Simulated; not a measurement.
# C2H6BN: rigid scan of one bond length

Aim: a rigid scan of one bond length, for C2H6BN, run from a script.

Program: an electronic-structure code, driven from Python. Level of theory: PBE/6-31G*. These are calculated values, not measurements.

### 1 Starting point

Bond lengths: B1–N2 1.535 Å, N2–C3 1.482 Å, N2–C4 1.482 Å, C3–C4 1.457 Å, B1–H5 1.182 Å, B1–H6 1.182 Å, C3–H7 1.115 Å, C3–H8 1.110 Å, C4–H9 1.115 Å, C4–H10 1.110 Å. Angles (14 of 18 angles, heavy atoms first): B1–N2–C3 110.7°, B1–N2–C4 110.7°, C3–N2–C4 58.9°, N2–C3–C4 60.5°, N2–C4–C3 60.5°, N2–B1–H5 120.1°, N2–B1–H6 120.1°, N2–C3–H7 116.8°, N2–C3–H8 112.2°, C4–C3–H7 115.0°, C4–C3–H8 114.6°, N2–C4–H9 116.8°, N2–C4–H10 112.2°, C3–C4–H9 115.0°.

The script reads c2h6bn.xyz:

```xyz
10

B     1.35390    0.65300   -0.32920
N     0.11910   -0.12400   -0.80540
C    -1.07740    0.25970   -0.02000
C    -0.39990   -0.99690    0.27360
H     2.32100    0.07230    0.02340
H     1.37150    1.83330   -0.38790
H    -0.94010    1.05850    0.74600
H    -2.01520    0.15380   -0.60480
H     0.17490   -1.00960    1.22910
H    -0.90790   -1.90010   -0.12490
```

### 2 The code

scan_c2h6bn.py reads:

```python
import dft as az
import matplotlib.pyplot as plt
import numpy as np

params = {
    "basis_set": "6-31G*",
    "functional": "pbe",
}


def main() -> None:
    geometry = az.Crystal.molecule_from_extxyz("c2h6bn.xyz")

    symbols = [site.symbol for site in geometry.cartesian_sites]
    start = np.array([site.position_ang for site in geometry.cartesian_sites])
    axis = (start[9] - start[3]) / np.linalg.norm(start[9] - start[3])
    moving = [9]
    lengths, energies = [0.977, 1.021, 1.066, 1.11, 1.155, 1.199, 1.243, 1.31], []
    for length in lengths:
        xyz = start.copy()
        xyz[moving] += (length - np.linalg.norm(start[9] - start[3])) * axis
        point = az.Crystal.molecule()
        for symbol, place in zip(symbols, xyz):
            point = point.atom(symbol, place.tolist())
        calculation = (
            point.calculation()
            .basis(gaussian=params["basis_set"])
            .functional(params["functional"])
            .accuracy("medium")
        )
        data = calculation.run().report
        energies.append(data["free_energy_ev"])
        print(f"r = {length:6.3f} A  E = {energies[-1]:.5f} eV  <S^2> = {abs(data['mean_field']['state']['spin_squared']):.3f}")

    fit = np.polynomial.Polynomial.fit(lengths, np.array(energies) - min(energies), 4).convert()
    roots = [r.real for r in fit.deriv().roots() if abs(r.imag) < 1e-9 and fit.deriv(2)(r.real) > 0]
    r_e = min(roots, key=lambda r: abs(r - lengths[int(np.argmin(energies))]))
    print(f"minimum of the fit at {r_e:.4f} A, force constant {fit.deriv(2)(r_e):.2f} eV/A^2")
    plt.figure(figsize=(4.5, 3))
    plt.plot(lengths, np.array(energies) - min(energies), "o-")
    plt.xlabel("bond length (A)")
    plt.ylabel("E - E(min) (eV)")
    plt.tight_layout()
    plt.savefig("scan.png", dpi=100)


if __name__ == "__main__":
    main()
```

### 3 The calls as engine input

The engine receives this input (first run):

```yaml
crystal:
  periodic: [false, false, false]
  atoms:
    - { symbol: B, position_ang: [1.3539, 0.653, -0.3292] }
    - { symbol: "N", position_ang: [0.1191, -0.124, -0.8054] }
    - { symbol: C, position_ang: [-1.0774, 0.2597, -0.02] }
    - { symbol: C, position_ang: [-0.3999, -0.9969, 0.2736] }
    - { symbol: H, position_ang: [2.321, 0.0723, 0.0234] }
    - { symbol: H, position_ang: [1.3715, 1.8333, -0.3879] }
    - { symbol: H, position_ang: [-0.9401, 1.0585, 0.746] }
    - { symbol: H, position_ang: [-2.0152, 0.1538, -0.6048] }
    - { symbol: H, position_ang: [0.1749, -1.0096, 1.2291] }
    - { symbol: H, position_ang: [-0.8469342166684863, -1.7917057175097968, -0.0770754632724248] }
accuracy: medium
basis:
  gaussian:
    orbitals: "6-31G*"
hamiltonian:
  xc: pbe
```

### 4 The run

On the command line:

```console
$ python scan_c2h6bn.py
```

Output:

```text
r =  0.977 A  E = -4330.14777 eV  <S^2> = 0.000
r =  1.021 A  E = -4330.33811 eV  <S^2> = 0.000
r =  1.066 A  E = -4330.43050 eV  <S^2> = 0.000
r =  1.110 A  E = -4330.44333 eV  <S^2> = 0.000
r =  1.155 A  E = -4330.39551 eV  <S^2> = 0.000
r =  1.199 A  E = -4330.30330 eV  <S^2> = 0.000
r =  1.243 A  E = -4330.17727 eV  <S^2> = 0.000
r =  1.310 A  E = -4329.93960 eV  <S^2> = 0.000
minimum of the fit at 1.0961 A, force constant 33.22 eV/A^2
```

Wall time 14 s (1 thread of Arm Neoverse V1, shared host); peak memory 0.19 GiB.

### 5 Inputs of later runs

The engine's inputs for some of the other runs:

Run 2, against run 1:

```diff
@@ -13 +13 @@
-    - { symbol: H, position_ang: [-0.8469342166684863, -1.7917057175097968, -0.0770754632724248] }
+    - { symbol: H, position_ang: [-0.8670667709503833, -1.827500447878713, -0.09286842170025147] }
```

Run 3, against run 1:

```diff
@@ -13 +13 @@
-    - { symbol: H, position_ang: [-0.8469342166684863, -1.7917057175097968, -0.0770754632724248] }
+    - { symbol: H, position_ang: [-0.8876568832841417, -1.8641086948469228, -0.10902031100143794] }
```

Run 5, against run 1:

```diff
@@ -13 +13 @@
-    - { symbol: H, position_ang: [-0.8469342166684863, -1.7917057175097968, -0.0770754632724248] }
+    - { symbol: H, position_ang: [-0.9283795498997971, -1.9365116721840485, -0.14096515873045104] }
```

### 6 What each run gave

From the records of these 8 runs:

| run | distance (Å) | energy from run 4 (eV) | SCF cycles | CPU time (s) |
| --- | --- | --- | --- | --- |
| 1 | 0.98 | 0.2956 | 18 | 1.6 |
| 2 | 1.02 | 0.1052 | 18 | 1.7 |
| 3 | 1.07 | 0.0128 | 16 | 1.6 |
| 4 | 1.11 | 0.0000 | 16 | 1.4 |
| 5 | 1.16 | 0.0478 | 16 | 1.6 |
| 6 | 1.20 | 0.1400 | 18 | 1.6 |
| 7 | 1.24 | 0.2661 | 18 | 1.5 |
| 8 | 1.31 | 0.5037 | 18 | 1.6 |

### 7 Outcome

| quantity | value |
| --- | --- |
| bond length at the fit's minimum | 1.0961 Å |
| runs compared | 8 |
| range of energy | 0.504 eV |
| lowest point, distance (Å) | 1.11 |

The lowest point, at 1.11, lies inside the range. The ends stand 0.296 and 0.504 eV above it. The distance scanned is the script's pair 3, 9. The rest of the molecule is held rigid at a force-field or estimated start geometry, and the basis set is modest; single-reference methods fail as a bond breaks. The orbitals are restricted, so S² is zero by construction.
